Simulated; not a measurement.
**Alloy of Ge and Sn (8 of 64 Ge sites exchanged), 64 atoms**

How does this alloy cell relax, and what gap do PBEsol and r²SCAN give?

Method: density functional theory, PAW datasets, plane waves.

### Step 1. The starting cell

64 atoms (56 Ge, 8 Sn); a = 11.559 Å, b = 11.559 Å, c = 11.559 Å, α = 90.00°, β = 90.00°, γ = 90.00°. All atoms were shaken off their sites by about 0.02 Å along each axis.

The runs, in order: (2) PBEsol cell relaxation at the single k point (¼, ¼, ¼), on 1 × NVIDIA H100 80GB HBM3 with 4 threads of AMD EPYC 7R13; (3) r²SCAN single point at the single k point (¼, ¼, ¼), on 1 × NVIDIA H100 80GB HBM3 with 4 threads of AMD EPYC 7R13.

### Step 2. Relaxing cell and atoms with PBEsol

in.yaml reads:

```yaml
crystal:
  lattice:
    - [11.558523, 0.000000, 0.000000]
    - [0.000000, 11.558523, 0.000000]
    - [0.000000, 0.000000, 11.558523]
  atoms:
    - { symbol: Ge, position: [0.003226, 0.000508, 0.999211] }
    - { symbol: Ge, position: [0.998506, 0.002934, 0.499152] }
    - { symbol: Ge, position: [0.000213, 0.502730, 0.001425] }
    - { symbol: Ge, position: [0.504319, 0.998761, 0.000828] }
    - { symbol: Ge, position: [0.499972, 0.000264, 0.499844] }
    - { symbol: Ge, position: [0.504210, 0.501306, 0.000693] }
    - { symbol: Ge, position: [0.125261, 0.126030, 0.123922] }
    - { symbol: Ge, position: [0.123583, 0.124884, 0.627955] }
    - { symbol: Ge, position: [0.625429, 0.126261, 0.124291] }
    - { symbol: Ge, position: [0.622541, 0.124284, 0.624940] }
    - { symbol: Ge, position: [0.624466, 0.625476, 0.121748] }
    - { symbol: Ge, position: [0.625181, 0.625767, 0.625963] }
    - { symbol: Ge, position: [0.252651, 0.249369, 0.000892] }
    - { symbol: Ge, position: [0.253700, 0.250345, 0.499658] }
    - { symbol: Ge, position: [0.249831, 0.749457, 0.000000] }
    - { symbol: Ge, position: [0.248348, 0.751391, 0.498521] }
    - { symbol: Ge, position: [0.750893, 0.249242, 0.997179] }
    - { symbol: Ge, position: [0.748762, 0.250694, 0.499147] }
    - { symbol: Ge, position: [0.749803, 0.749508, 0.999152] }
    - { symbol: Ge, position: [0.750617, 0.750282, 0.499824] }
    - { symbol: Ge, position: [0.375920, 0.378206, 0.621416] }
    - { symbol: Ge, position: [0.377321, 0.874215, 0.124757] }
    - { symbol: Ge, position: [0.377444, 0.875790, 0.625423] }
    - { symbol: Ge, position: [0.873561, 0.373391, 0.126108] }
    - { symbol: Ge, position: [0.874644, 0.375604, 0.624155] }
    - { symbol: Ge, position: [0.874903, 0.876067, 0.124205] }
    - { symbol: Ge, position: [0.879927, 0.875882, 0.627295] }
    - { symbol: Ge, position: [0.249303, 0.999624, 0.248706] }
    - { symbol: Ge, position: [0.247616, 0.001474, 0.747762] }
    - { symbol: Ge, position: [0.251239, 0.496954, 0.252065] }
    - { symbol: Ge, position: [0.248617, 0.500118, 0.750940] }
    - { symbol: Ge, position: [0.748755, 0.001728, 0.252189] }
    - { symbol: Ge, position: [0.749326, 0.002636, 0.753022] }
    - { symbol: Ge, position: [0.750554, 0.500746, 0.247508] }
    - { symbol: Ge, position: [0.747763, 0.500133, 0.747314] }
    - { symbol: Ge, position: [0.377388, 0.125347, 0.376838] }
    - { symbol: Ge, position: [0.376718, 0.125241, 0.877833] }
    - { symbol: Ge, position: [0.375534, 0.628390, 0.374682] }
    - { symbol: Ge, position: [0.874062, 0.124333, 0.374880] }
    - { symbol: Ge, position: [0.875272, 0.124253, 0.872553] }
    - { symbol: Ge, position: [0.873943, 0.625790, 0.374576] }
    - { symbol: Ge, position: [0.874585, 0.627439, 0.875955] }
    - { symbol: Ge, position: [0.001921, 0.250171, 0.251602] }
    - { symbol: Ge, position: [0.001244, 0.247831, 0.748526] }
    - { symbol: Ge, position: [0.999313, 0.753134, 0.252472] }
    - { symbol: Ge, position: [0.497780, 0.254331, 0.249625] }
    - { symbol: Ge, position: [0.497083, 0.747779, 0.247868] }
    - { symbol: Ge, position: [0.499396, 0.748379, 0.751299] }
    - { symbol: Ge, position: [0.122987, 0.375667, 0.373194] }
    - { symbol: Ge, position: [0.126140, 0.375140, 0.876785] }
    - { symbol: Ge, position: [0.127290, 0.874758, 0.374387] }
    - { symbol: Ge, position: [0.122473, 0.874352, 0.875163] }
    - { symbol: Ge, position: [0.627097, 0.373751, 0.375567] }
    - { symbol: Ge, position: [0.627980, 0.375858, 0.873928] }
    - { symbol: Ge, position: [0.626934, 0.873801, 0.375135] }
    - { symbol: Ge, position: [0.625177, 0.873998, 0.873840] }
    - { symbol: Sn, position: [0.999613, 0.501330, 0.499012] }
    - { symbol: Sn, position: [0.498112, 0.499858, 0.500007] }
    - { symbol: Sn, position: [0.121123, 0.626134, 0.127191] }
    - { symbol: Sn, position: [0.124419, 0.623355, 0.624101] }
    - { symbol: Sn, position: [0.376132, 0.373604, 0.127310] }
    - { symbol: Sn, position: [0.378854, 0.625190, 0.874647] }
    - { symbol: Sn, position: [0.003543, 0.748936, 0.747415] }
    - { symbol: Sn, position: [0.497197, 0.248770, 0.749809] }
  symmetry: { detect: false }
kpoints:
  mp_grid: { grid: [1, 1, 1], shift: [0.25, 0.25, 0.25] }
hamiltonian:
  xc: pbesol
scf:
  occupations: { method: fermi_dirac, width: 0.01 }
relax:
  f_tol: 0.03
  max_steps: 80
  escape_saddle: false
  adjacent_minimum: "off"
  cell: { fix: [shape] }
output:
  forces: true
  eigenvalues: true
  populations: true
```

Command:

```bash
$ dft run in.yaml --threads 4 --pin off --max-ram 42750MiB --runs-dir r --events-out ev --progress --plain --backend cuda --devices 0, --max-vram 37GiB
```

After this run come: Single point with r²SCAN.

Q: Predict the outcome of this session. Wanted: for each run, top filled to lowest empty.

**Answer**, as computed:

```
             level         time  top filled to lowest empty (eV)
PBEsol, relaxation  8.7 s (GPU)                             0.34
            r²SCAN  9.5 s (GPU)                             0.69
```

| quantity | value |
| --- | --- |
| relaxation | 5 recorded steps, 3.20 eV gained |
| largest shift | 0.20 Å (Ge46 and others alike) |
| relaxed cell | a = 11.568 Å, b = 11.568 Å, c = 11.568 Å, α = 90.00°, β = 90.00°, γ = 90.00° |
| mean bonds | Ge–Ge 2.472, Ge–Sn 2.609, Sn–Sn 2.731 Å |

**Reading.** Relaxation gains 3.20 eV, with shifts up to 0.20 Å (Ge46 and others alike), while the volume changes by +0.2 %. The mean lengths of the listed bonds run from Ge–Ge 2.47 Å to Sn–Sn 2.73 Å. No spin–orbit coupling is included; with elements this heavy it would shift the edges. With one k point the spacing samples only the states that fold onto it, so it can exceed the gap over the zone.
